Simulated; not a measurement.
# Mg3Ni2Se5: a trial structure relaxed, part 3 of 3

Aim: relax a trial structure of Mg3Ni2Se5 and see where it ends.

DFT PBE, scalar-relativistic, plane waves, PAW. The steps go on from the part before.

## Step 4: Relaxation on the finer mesh

The end of the coarse run is made exact in the group found at a tolerance of 0.06 Å and reduced to its primitive cell.

Contents of input.yaml:

```yaml
crystal:
  lattice:
    - [-1.8816029815, 1.8816029815, 13.176923861]
    - [1.8816029815, -1.8816029815, 13.176923861]
    - [1.8816029815, 1.8816029815, -13.176923861]
  atoms:
    - { symbol: Mg, position: [0.5, 0.5, 0.0] }
    - { symbol: Mg, position: [0.6993646011, 0.6993646011, 0.0] }
    - { symbol: Mg, position: [0.3006353989, 0.3006353989, 0.0] }
    - { symbol: Ni, position: [0.9023702388, 0.9023702388, 0.0], spin: 0.15 }
    - { symbol: Ni, position: [0.0976297612, 0.0976297612, 0.0], spin: 0.15 }
    - { symbol: Se, position: [0.0, 0.0, 0.0] }
    - { symbol: Se, position: [0.5988903338, 0.5988903338, 0.0] }
    - { symbol: Se, position: [0.1939616171, 0.1939616171, 0.0] }
    - { symbol: Se, position: [0.8060383829, 0.8060383829, 0.0] }
    - { symbol: Se, position: [0.4011096662, 0.4011096662, 0.0] }
basis:
  ecutwfc: 420
kpoints:
  mp_grid: { grid: [14, 14, 14] }
hamiltonian:
  xc: pbe
scf:
  occupations: { method: gaussian, width: 0.1 }
output:
  forces: true
  stress: true
  eigenvalues: true
  populations: true
  write_density: true
  write_potential: true
  elf: true
  volumetric_format: npy
magnetization:
  spin_polarized: true
relax:
  adjacent_minimum: "off"
  f_tol: 0.01
  max_steps: 80
  cell: { stress_tol: 0.05 }
```

The run is started by

```
dft run input.yaml --threads 4 --pin off --max-ram 8192MiB --backend cpu --events-out ev --progress --plain --runs-dir out
```

Output:

```text
Warning: RAYON_NUM_THREADS=4 ignored (pool sized by the plan → 4); use --threads N
basis.fft_grid_basis auto: the FFT boxes are laid along the combinations [[1, -1, 0], [0, 1, 0], [1, 0, 1]] of the cell's own vectors, 5.322, 13.443 and 3.763 Å long. The dense box has 36×90×27 points. Along the cell's own vectors, as sized, it would have 90×90×90, 8.33 times as many. Of the 16 symmetry operations that the crystal satisfies within crystal.symmetry.tolerance (time reversal apart; of a slab, those that keep its plane) the dense box along the cell's own vectors carries 16, and the one as laid loses 14 of those. basis.fft_grid_basis: typed keeps the cell's own vectors: state it where this run's energies or levels are differenced outside the engine with another run's, or held beside a run that keeps those vectors. Those combinations have planes normal to reciprocal vector 3, as the cell's own vectors have. Each planar average written beside output.write_density, output.write_potential has a row for each plane of the box: 27. The volumetric files lie along those combinations, not along the cell's own vectors: a cube or XSF file states them, and fields.json those of NumPy files.
Engine: dft, x86_64-unknown-linux-gnu
Pseudopotentials: kind: paw
Pseudopotential: Mg, paw, valence charge 10, recommended cutoff 420 eV (normal), Mg.paw
Pseudopotential: Ni, paw, valence charge 18, recommended cutoff 420 eV (normal), Ni.paw
Pseudopotential: Se, paw, valence charge 16, recommended cutoff 420 eV (normal), Se.paw
Functional definition: PBE
  parameter kappa = 0.804
  parameter beta = 0.06672455060314922
  exchange = pbe_x(kappa = kappa, mu = beta*pi^2/3)
  correlation = pbe_c(beta = beta)
Crystal: 10 atoms, lattice volume = 186.608 Å³
Basis set: ecut = 420 eV, 3633 PW (Γ), FFT grids on a1−a2, a2, a1+a3, exchange–correlation on 72×180×54 points (8 copies of the dense FFT grid, shifted against one another)
Bands: 88, of which v1, the nominal top of the filled ones, is band 73 counted from 1 (72 counted from 0)
Symmetry: 16 space group operations
Space group: I4/mmm (ITA 139), of the structure as read, at distance tolerance 5.7e-5 Å
Magnetic group: BNS 139.531 (UNI 1191), of the structure as read, at distance tolerance 5.7e-5 Å
k-points: 244 of 2744
Non-local potential: Mg, projectors of the file, l = 0: 3, l = 1: 2, l = 2: 1
Non-local potential: Ni, projectors of the file, l = 0: 3, l = 1: 2, l = 2: 3, l = 3: 1
Non-local potential: Se, projectors of the file, l = 0: 2, l = 1: 2, l = 2: 3, l = 3: 1
PAW form: soft (Blöchl's): semilocal exchange-correlation on the pseudo side does not see the compensation charge
PAW one-centre angular grid: Mg, 110 points (default); XC on 64 Gauss nodes
PAW one-centre angular grid: Ni, 590 points (default); XC on 64 Gauss nodes
PAW one-centre angular grid: Se, 590 points (default); XC on 64 Gauss nodes
Initial density: superposition of atomic densities (chi_scale 0.1, normalization cell, long waves kept (reshape's long-wave potential 0.73 eV rms))
Starting moments: Σ|m| = 0.3 μB on 2 of 10 sites
Initial wavefunctions: pseudopotential atomic-orbital guess
Functional: x = pbe(κ = 0.804, μ = 0.2195149727645171), c = pbe(β = 0.06672455060314922)
SCF iter   1: F=—  HF=-44801.258928 eV  |F-HF|=—  |Δ(HF+E_count)|=         —  Δρ=6.21e-2 (↑5.91e-2 ↓6.21e-2)  dr2=2.40e1  dr2_m=6.10e-3  M=0.226 μB ∫|m|=0.240 μB  β_m=0.30  ethr=3.10e-3  ⟨swp⟩=5.6  Hψ=142853  notcnv=0  defer=642
Mixer restart at iter 1: flushing history
preconditioner: auto → Kerker (q_TF=auto, 2.619 Å⁻¹)  [metal: Δε(μ)=0.000 eV  Ē_g=8.601 eV  σ=0.100 eV  W_gap=0.00  n_scr=62 (ndim 8)  ℏωp=20.3 eV  f_vac=0.000  D(μ)=4.12/eV (n_scr^D=24)]
spin=Collinear: Kerker preconditioning applied to the charge; magnetization (m = ρ↑ − ρ↓) channel mixes plain (no charge-response kernel on spin).
SCF iter   2: F=—  HF=-44803.123584 eV  |F-HF|=—  |Δ(HF+E_count)|=    1.86e0  Δρ=2.12e-2 (↑2.00e-2 ↓2.12e-2)  dr2=5.51e0  dr2_m=1.93e-3  M=0.259 μB ∫|m|=0.272 μB  β_m=0.34  ethr=3.10e-3  ⟨swp⟩=2.9  Hψ=90046  notcnv=0  defer=3768
SCF iter   3: F=—  HF=-44803.200127 eV  |F-HF|=—  |Δ(HF+E_count)|=   7.65e-2  Δρ=1.69e-2 (↑1.56e-2 ↓1.69e-2)  dr2=3.82e0  dr2_m=1.59e-3  M=0.242 μB ∫|m|=0.256 μB  β_m=0.48  ethr=3.10e-3  ⟨swp⟩=2.0  Hψ=53031  notcnv=0  defer=3791
SCF iter   4: F=—  HF=-44803.198443 eV  |F-HF|=—  |Δ(HF+E_count)|=   1.68e-3  Δρ=7.15e-3 (↑7.15e-3 ↓6.55e-3)  dr2=7.46e-1  dr2_m=4.02e-4  M=0.230 μB ∫|m|=0.243 μB  β_m=0.74  ethr=2.62e-3  ⟨swp⟩=2.2  Hψ=57474  notcnv=0  defer=3791
SCF iter   5: F=—  HF=-44803.239838 eV  |F-HF|=—  |Δ(HF+E_count)|=   4.14e-2  Δρ=5.40e-3 (↑5.40e-3 ↓5.36e-3)  dr2=4.89e-1  dr2_m=1.10e-4  M=0.231 μB ∫|m|=0.242 μB  β_m=0.86  ethr=5.11e-4  ⟨swp⟩=2.2  Hψ=53196  notcnv=0  defer=3778
SCF iter   6: F=—  HF=-44803.216400 eV  |F-HF|=—  |Δ(HF+E_count)|=   2.34e-2  Δρ=1.07e-3 (↑9.57e-4 ↓1.07e-3)  dr2=1.49e-1  dr2_m=3.07e-5  M=0.229 μB ∫|m|=0.240 μB  β_m=0.83  ethr=3.35e-4  ⟨swp⟩=2.0  Hψ=50245  notcnv=0  defer=3784
SCF iter   7: F=—  HF=-44803.202701 eV  |F-HF|=—  |Δ(HF+E_count)|=         —  Δρ=1.62e-3 (↑1.62e-3 ↓1.06e-3)  dr2=4.53e-2  dr2_m=2.28e-4  M=0.243 μB ∫|m|=0.254 μB  β_m=0.83  ethr=1.02e-4  ⟨swp⟩=2.0  Hψ=59406  notcnv=0  defer=3702
Mixer restart at iter 7: flushing history
SCF iter   8: F=—  HF=-44803.202795 eV  |F-HF|=—  |Δ(HF+E_count)|=   9.38e-5  Δρ=1.82e-3 (↑1.19e-3 ↓1.82e-3)  dr2=4.10e-2  dr2_m=1.95e-4  M=0.255 μB ∫|m|=0.267 μB  β_m=0.69  ethr=3.10e-5  ⟨swp⟩=2.0  Hψ=51542  notcnv=0  defer=3704
SCF iter   9: F=—  HF=-44803.200204 eV  |F-HF|=—  |Δ(HF+E_count)|=   2.59e-3  Δρ=1.32e-3 (↑1.32e-3 ↓9.11e-4)  dr2=2.87e-2  dr2_m=8.58e-5  M=0.256 μB ∫|m|=0.267 μB  β_m=0.63  ethr=2.81e-5  ⟨swp⟩=2.0  Hψ=50794  notcnv=0  defer=3702
SCF iter  10: F=—  HF=-44803.198268 eV  |F-HF|=—  |Δ(HF+E_count)|=   1.94e-3  Δρ=5.93e-4 (↑3.83e-4 ↓5.93e-4)  dr2=1.33e-2  dr2_m=2.73e-4  M=0.277 μB ∫|m|=0.289 μB  β_m=0.32  ethr=1.97e-5  ⟨swp⟩=2.0  Hψ=47252  notcnv=0  defer=3706
SCF iter  11: F=—  HF=-44803.196965 eV  |F-HF|=—  |Δ(HF+E_count)|=   1.30e-3  Δρ=5.64e-4 (↑2.82e-4 ↓5.64e-4)  dr2=5.40e-3  dr2_m=2.45e-4  M=0.296 μB ∫|m|=0.309 μB  β_m=0.46  ethr=9.13e-6  ⟨swp⟩=1.0  Hψ=43666  notcnv=0  defer=3704
SCF iter  12: F=—  HF=-44803.196246 eV  |F-HF|=—  |Δ(HF+E_count)|=   7.19e-4  Δρ=4.29e-4 (↑4.06e-4 ↓4.29e-4)  dr2=2.89e-4  dr2_m=2.69e-4  M=0.333 μB ∫|m|=0.347 μB  β_m=0.85  ethr=3.70e-6  ⟨swp⟩=1.5  Hψ=45522  notcnv=0  defer=3714
SCF iter  13: F=—  HF=-44803.196266 eV  |F-HF|=—  |Δ(HF+E_count)|=   1.98e-5  Δρ=5.10e-4 (↑5.10e-4 ↓3.28e-4)  dr2=8.76e-5  dr2_m=2.98e-4  M=0.376 μB ∫|m|=0.392 μB  β_m=0.33  ethr=1.98e-7  ⟨swp⟩=2.0  Hψ=80364  notcnv=0  defer=3701
SCF iter  14: F=-44803.196298 eV  HF=-44803.196345 eV  |F-HF|=4.68e-5  |Δ(HF+E_count)|=   7.95e-5  Δρ=4.68e-4 (↑3.64e-4 ↓4.68e-4)  dr2=5.10e-5  dr2_m=2.91e-4  M=0.424 μB ∫|m|=0.442 μB  β_m=0.96  ethr=6.00e-8  ⟨swp⟩=2.0  Hψ=78262  notcnv=0  defer=3698
SCF iter  15: F=-44803.196143 eV  HF=-44803.196494 eV  |F-HF|=3.51e-4  |Δ(HF+E_count)|=   1.49e-4  Δρ=6.36e-4 (↑1.82e-4 ↓6.36e-4)  dr2=3.24e-4  dr2_m=2.78e-4  M=0.477 μB ∫|m|=0.497 μB  β_m=0.10  ethr=3.49e-8  ⟨swp⟩=2.0  Hψ=79416  notcnv=0  defer=3696
SCF iter  16: F=-44803.196460 eV  HF=-44803.196488 eV  |F-HF|=2.84e-5  |Δ(HF+E_count)|=   5.57e-6  Δρ=3.42e-4 (↑2.76e-4 ↓3.42e-4)  dr2=2.28e-5  dr2_m=1.59e-4  M=0.508 μB ∫|m|=0.530 μB  β_m=0.30  ethr=3.49e-8  ⟨swp⟩=2.1  Hψ=79303  notcnv=0  defer=3689
SCF iter  17: F=-44803.196534 eV  HF=-44803.196545 eV  |F-HF|=1.04e-5  |Δ(HF+E_count)|=   5.64e-5  Δρ=7.61e-5 (↑7.61e-5 ↓7.12e-5)  dr2=2.10e-5  dr2_m=1.97e-7  M=0.602 μB ∫|m|=0.628 μB  β_m=0.72  ethr=1.56e-8  ⟨swp⟩=3.0  Hψ=85325  notcnv=0  defer=3691
SCF iter  18: F=-44803.196537 eV  HF=-44803.196537 eV  |F-HF|=6.08e-7  |Δ(HF+E_count)|=   7.29e-6  Δρ=1.14e-4 (↑8.63e-5 ↓1.14e-4)  dr2=5.40e-6  dr2_m=1.59e-5  M=0.622 μB ∫|m|=0.648 μB  β_m=0.86  ethr=1.44e-8  ⟨swp⟩=2.0  Hψ=78901  notcnv=0  defer=3691
SCF iter  19: F=-44803.196542 eV  HF=-44803.196543 eV  |F-HF|=9.03e-7  |Δ(HF+E_count)|=   5.51e-6  Δρ=7.32e-5 (↑7.32e-5 ↓6.47e-5)  dr2=9.21e-7  dr2_m=7.99e-6  M=0.585 μB ∫|m|=0.609 μB  β_m=0.86  ethr=3.70e-9  ⟨swp⟩=2.9  Hψ=83716  notcnv=0  defer=3691
SCF iter  20: F=-44803.196544 eV  HF=-44803.196545 eV  |F-HF|=1.13e-6  |Δ(HF+E_count)|=   1.81e-6  Δρ=3.96e-5 (↑3.96e-5 ↓1.69e-5)  dr2=8.62e-7  dr2_m=1.28e-6  M=0.594 μB ∫|m|=0.619 μB  β_m=0.78  ethr=6.31e-10  ⟨swp⟩=2.2  Hψ=79272  notcnv=0  defer=3691
SCF iter  21: F=-44803.196545 eV  HF=-44803.196545 eV  |F-HF|=1.04e-7  |Δ(HF+E_count)|=   4.23e-8  Δρ=1.61e-5 (↑1.61e-5 ↓1.11e-5)  dr2=1.89e-7  dr2_m=2.95e-7  M=0.602 μB ∫|m|=0.628 μB  β_m=0.80  ethr=5.90e-10  ⟨swp⟩=2.3  Hψ=79325  notcnv=0  defer=3691
SCF iter  22: F=-44803.196545 eV  HF=-44803.196545 eV  |F-HF|=1.77e-7  |Δ(HF+E_count)|=   1.04e-7  Δρ=1.04e-5 (↑1.04e-5 ↓2.81e-6)  dr2=2.03e-7  dr2_m=5.40e-8  M=0.601 μB ∫|m|=0.626 μB  β_m=0.90  ethr=1.29e-10  ⟨swp⟩=2.0  Hψ=77520  notcnv=0  defer=3691
SCF iter  23: F=-44803.196545 eV  HF=-44803.196545 eV  |F-HF|=1.34e-8  |Δ(HF+E_count)|=   6.69e-9  Δρ=4.68e-6 (↑4.68e-6 ↓4.57e-6)  dr2=1.20e-8  dr2_m=3.61e-8  M=0.600 μB ∫|m|=0.626 μB  β_m=0.83  ethr=1.29e-10  ⟨swp⟩=2.0  Hψ=49099  notcnv=0  defer=3691
SCF iter  24: F=-44803.196545 eV  HF=-44803.196545 eV  |F-HF|=3.65e-9  |Δ(HF+E_count)|=   5.98e-9  Δρ=3.53e-7 (↑2.34e-7 ↓3.53e-7)  dr2=3.90e-9  dr2_m=2.15e-11  M=0.599 μB ∫|m|=0.625 μB  β_m=0.83  ethr=8.25e-12  ⟨swp⟩=2.2  Hψ=79107  notcnv=0  defer=3691
SCF iter  25: F=-44803.196545 eV  HF=-44803.196545 eV  |F-HF|=1.03e-9  |Δ(HF+E_count)|=  3.86e-10  Δρ=2.70e-7 (↑2.44e-7 ↓2.70e-7)  dr2=1.09e-9  dr2_m=1.03e-11  M=0.599 μB ∫|m|=0.625 μB  ethr=2.67e-12  ⟨swp⟩=12.0  Hψ=305303  notcnv=0
at 1 of the mixer's solves, the last at iteration 13, it left a direction of its history that read negative out of its fit and stepped the other way along it
SCF 1 converged in 25 iterations: F = -44803.196545 eV  dr2 = 1.09e-9
relax step   1: F+E_penalty+E_count = -44803.19654478 eV  Δ(F+E_penalty+E_count) = +0.000e0 eV  max|allowed force component| = 2.083e-2 eV/Å  Δτ_max = 0.0000 Å  P = +0.055 GPa  Ω = 186.608 Å³  (25 SCF iters, dr2 threshold 1.00e-7 eV, accepted)
[... 17 lines left out ...]
relax step   2: F+E_penalty+E_count = -44803.19681454 eV  Δ(F+E_penalty+E_count) = -2.698e-4 eV  max|allowed force component| = 7.449e-3 eV/Å  Δτ_max = 0.0037 Å  P = +0.009 GPa  Ω = 186.691 Å³  energy of the carried Pulay correction = -8.536e-6 eV  (9 SCF iters, dr2 threshold 8.73e-8 eV, accepted)
[... 32 lines left out ...]
relax step   4: F+E_penalty+E_count = -44803.19687270 eV  Δ(F+E_penalty+E_count) = -1.276e-5 eV  max|allowed force component| = 1.505e-3 eV/Å  Δτ_max = 0.0000 Å  P = -0.007 GPa  Ω = 186.718 Å³  stress off target by 1.13e-2 GPa  SCF on the basis re-selected at this cell (its energy is not comparable with the rows above)  (8 SCF iters)
[... 1 line left out ...]
SCF converged after 8 iterations
Magnetization: 0.5837 μB (73.2918 up, 72.7082 down)
Absolute magnetization: 0.6061 μB (∫|ρ↑−ρ↓|, with the PAW one-centre terms)
Spin contamination: 0.0091 ħ² per cell (⟨S²⟩ above its minimum at these occupations)
Per-site moments (μB) at R_I (Å): [(0.0009451753433331353, 1.0765943863729375), (0.001901683058109596, 1.0947174516391438), (0.0019016830581098556, 1.0947174516391434), (0.23968195158793323, 1.04748726473056), (0.2396819515879335, 1.0474872647305615), (0.00023364073101728443, 1.0646124457392203), (0.01014011201882228, 1.0765943863729375), (0.014843218781083505, 1.0474872647305615), (0.014843218781083795, 1.04748726473056), (0.010140112018821753, 1.0765943863729375)]
Free energy (F): -44803.196873 eV
Harris-Foulkes:  -44803.196873 eV  (|F-HF|=0.00e0)
Internal energy: -44803.172435 eV  (E = F + TS)
E sigma→0 (E₀):  -44803.184654 eV
Entropy (-TS):   -0.024438 eV (-2.444 meV/atom)
Fermi energy:    9.924766 eV
--- Per-component energies (eV) ---
  E_band       = -3548.179059
  E_kinetic    = 1391.334927
  E_local      = -25088.288990  (includes V_loc(G=0)·N_el)
  E_nonlocal   = -1402.814467
  E_hartree    = 11221.817698
  E_xc         = -778.105466
  E_vxc        = -822.640036  (∫ρ·V_xc dr)
  E_paw        = -13709.479579  (= ΣΔE_a)
  E_vpaw       = -69.403747  (= ΣTr[D̂ρ^β])
  E_aug_tail   = -0.001911  (compensation charges beyond the density's cutoff)
  E_ewald      = -16437.634648
  E_smearing   = -0.024438  (= −TS)
  E_closure    = 0.000000  (closes the sum)
  Σ components = -44803.196873   (vs F -44803.196873, Δ=0.00e0)
--- Forces (eV/Å), atoms counted from 1 ---
  atom   1  Mg     0.00000000    -0.00000000     0.00000000
  atom   2  Mg     0.00000000     0.00000000    -0.00150460
  atom   3  Mg     0.00000000     0.00000000     0.00150460
  atom   4  Ni     0.00000000     0.00000000    -0.00054539
  atom   5  Ni     0.00000000    -0.00000000     0.00054539
  atom   6  Se     0.00000000    -0.00000000     0.00000000
  atom   7  Se     0.00000000    -0.00000000     0.00006764
  atom   8  Se     0.00000000    -0.00000000     0.00091569
  atom   9  Se    -0.00000000    -0.00000000    -0.00091569
  atom  10  Se     0.00000000    -0.00000000    -0.00006764
  max |Σ_I F_I| component: 1.41e-18 eV/Å
--- Stress (GPa, compression-positive) ---
       -0.011326       0.000000      -0.000000
        0.000000      -0.011326      -0.000000
        0.000000       0.000000       0.000540
  P = ⅓ Tr σ = -0.0074 GPa (-0.074 kbar)
--- Band table (eV; the first three rows and the last of 488) ---
[... 4 lines left out ...]
--- Relaxed structure (3 steps of the walk, 3 accepted, 1 SCFs on fresh bases) ---
  F+E_penalty+E_count = -44803.19687270 eV   max|allowed force component| = 1.505e-3 eV/Å   (the final SCF, on the basis selected at the relaxed cell)
  cell:  # Å, volume = 186.7182 Å³
    - [-1.8811058274977732, 1.8811058274977732, 13.191681989874343]
    - [1.8811058274977732, -1.8811058274977732, 13.191681989874343]
    - [1.8811058274977732, 1.8811058274977732, -13.191681989874343]
  atoms:
    - { symbol: Mg, position: [0.49999999999999994, 0.49999999999999994, 4.0134748053449974e-35] }
    - { symbol: Mg, position: [0.6995115663798237, 0.6995115663798237, 1.6805201637060548e-36] }
    - { symbol: Mg, position: [0.3004884336201762, 0.3004884336201762, -3.1757226400183424e-36] }
    - { symbol: Ni, position: [0.9021778019543477, 0.9021778019543477, -2.738923728211988e-36] }
    - { symbol: Ni, position: [0.09782219804565213, 0.09782219804565213, -1.1350841121553528e-35] }
    - { symbol: Se, position: [-2.057009253302343e-21, -2.057009253302305e-21, 2.0201278219642043e-35] }
    - { symbol: Se, position: [0.5989231618511512, 0.5989231618511512, 1.5296997507563688e-35] }
    - { symbol: Se, position: [0.1940708442744895, 0.1940708442744895, -2.245194034684323e-36] }
    - { symbol: Se, position: [0.8059291557255105, 0.8059291557255105, 1.3744381308760287e-35] }
    - { symbol: Se, position: [0.4010768381488486, 0.4010768381488486, -9.990185949425612e-37] }
--- Löwdin populations: 10 sites ---
  site symbol       q [e]    m [muB]
     0     Mg      8.5556     0.0007
     1     Mg      8.5750     0.0011
     2     Mg      8.5750     0.0011
     3     Ni     17.4254     0.2376
     4     Ni     17.4254     0.2376
     5     Se     16.9662    -0.0026
     6     Se     16.7253     0.0203
     7     Se     17.1225     0.0299
     8     Se     17.1225     0.0299
     9     Se     16.7253     0.0203
  spilling = 0.005355 (of n_electrons = 146.000000)
```

Wall time 46 min (4 threads of Intel Xeon at 2.50GHz (Skylake/Cascade Lake), shared host); peak memory 4.5 GiB.

Step by step:

| step | E - E(step 1) (eV/cell) | largest force component (eV/Å) | pressure (GPa) | volume (Å³) |
| --- | --- | --- | --- | --- |
| 1 | 0.0000 | 0.0208 | 0.05 | 186.61 |
| 2 | -0.0003 | 0.0074 | 0.01 | 186.69 |
| 3 | -0.0003 | 0.0015 | -0.01 | 186.72 |
| 4 | -0.0003 | 0.0015 | -0.01 | 186.72 |

Step 1 is the start. Step 4 repeats the geometry before it on a plane-wave basis chosen anew for that cell, so its energy need not be comparable with the rows above.

Lengths and angles in the start's conventional setting:

|  | before | after | change |
| --- | --- | --- | --- |
| a (Å) | 3.763 | 3.762 | 0.0 % |
| b (Å) | 3.763 | 3.762 | 0.0 % |
| c (Å) | 26.354 | 26.383 | +0.1 % |
| volume (Å³/atom) | 18.66 | 18.67 | +0.1 % |
| shortest distance (Å) | 2.539 | 2.539 | 0.0 % |
| space group (0.01 Å) | I4/mmm | I4/mmm | same |

Forces and stress were held to the start's 16 operations: a distortion of lower symmetry was not tested.

Per atom:

```tsv
atom	moment in the atom's sphere (μB)	Löwdin electrons
Mg1	0.00	8.56
Mg2	0.00	8.57
Mg3	0.00	8.57
Ni4	0.24	17.43
Ni5	0.24	17.43
Se6	0.00	16.97
Se7	0.01	16.73
Se8	0.01	17.12
Se9	0.01	17.12
Se10	0.01	16.73
```

The Löwdin counts miss 0.78 of the 146 electrons, which the atomic orbitals do not span, so they are no charges.

Axes a, b and c in the maps are those of this run's conventional cell (a, b, c = 3.762, 3.762, 26.383 Å).

Density in a lattice plane of the grid's cell (edges 3.76 and 26.38 Å, at 0.000 of the third edge), which holds Mg and Ni and Se.

Values in e/Å³, 12 rows by 6 columns:
```
17.57  1.85  0.14  0.08  0.14  1.84
 1.78  0.63  0.15  0.06  0.15  0.63
 0.19  0.13  0.06  0.04  0.06  0.13
 0.25  0.11  0.06  0.06  0.06  0.11
11.54  1.39  0.21  0.08  0.21  1.40
31.31  1.77  0.09  0.10  0.09  1.77
11.54  1.40  0.21  0.08  0.21  1.39
 0.25  0.11  0.06  0.06  0.06  0.11
 0.19  0.13  0.06  0.04  0.06  0.13
 1.78  0.63  0.15  0.06  0.15  0.63
17.57  1.84  0.14  0.08  0.14  1.85
45.31  3.02  0.30  0.09  0.30  3.02
```
Columns run along the first of these edges and rows up along the second, over one cell in 6 and 12 even steps from the bottom left corner. Atoms in the plane (fractional): Mg at (0.00, 0.50), Mg at (0.00, 0.70), Mg at (0.00, 0.30), Ni at (0.00, 0.90), Ni at (0.00, 0.10), Se at (0.00, 0.00), Se at (0.00, 0.60), Se at (0.00, 0.19), Se at (0.00, 0.81), Se at (0.00, 0.40).

ELF in the same plane.

Ten even steps from ' ' (0.03) to '@' (0.77):
```
++--..  ..--
@@--..  ..--
%%**..  ..**
..@@@@..@@@@
**++..  ..++
::--......--
@@##      ##
..%%**  **%%
@@##..  ..##
::--......--
@@##..  ..##
..%%**  **%%
@@##      ##
::--......--
**++..  ..++
..@@@@..@@@@
%%**..  ..**
@@--..  ..--
++--..  ..--
  @@@@..@@@@
```
Columns run along the first of these edges and rows up along the second, over one cell in 6 and 20 even steps from the bottom left corner. Atoms in the plane (fractional): Mg at (0.00, 0.50), Mg at (0.00, 0.70), Mg at (0.00, 0.30), Ni at (0.00, 0.90), Ni at (0.00, 0.10), Se at (0.00, 0.00), Se at (0.00, 0.60), Se at (0.00, 0.19), Se at (0.00, 0.81), Se at (0.00, 0.40).

Both are smooth fields of the valence electrons: close to the nuclei they are not physical.

Spin density (up less down) in a lattice plane of the grid's cell (edges 3.76 and 26.38 Å, at 0.000 of the third edge), which holds Mg and Ni and Se.

Ten even steps from ' ' (-0.01 e/Å³) to '@' (0.82 e/Å³):
```
            
@@          
            
            
            
            
            
            
            
            
            
            
            
            
            
            
            
@@          
            
            
```
Columns run along the first of these edges and rows up along the second, over one cell in 6 and 20 even steps from the bottom left corner. Atoms in the plane (fractional): Mg at (0.00, 0.50), Mg at (0.00, 0.70), Mg at (0.00, 0.30), Ni at (0.00, 0.90), Ni at (0.00, 0.10), Se at (0.00, 0.00), Se at (0.00, 0.60), Se at (0.00, 0.19), Se at (0.00, 0.81), Se at (0.00, 0.40).

Maxima of ELF outside the ion cores: 0.87 on the Se–Mg line, 0.9 Å from Se; 0.83 in the shell around Se, 0.9 Å from Se.

## Step 5: Outcome

This closing draws on all 3 parts. Changes of volume or cell count from the first structure of part 1.

| quantity | value |
| --- | --- |
| symmetry at the end (tolerance 0.05 Å) | space group I4/mmm (No. 139) |
| conventional cell | a = 3.762 Å, b = 3.762 Å, c = 26.383 Å, α = 90.00°, β = 90.00°, γ = 90.00° |
| volume | 18.67 Å³/atom |
| energy over the elements | -0.69 eV/atom |
| gap on the mesh | none (metal) |
| total moment | 0.58 μB/cell |

What this shows: The space group I4/mmm (No. 139) is kept, and the volume per atom shrinks by 12.1 % from the first guess. A negative formation energy is needed for stability but isn't enough; other structures and compounds were not set against it here. No finished test with a distortion of lower symmetry is shown, so the end may be a saddle point. Other magnetic orders were not searched.
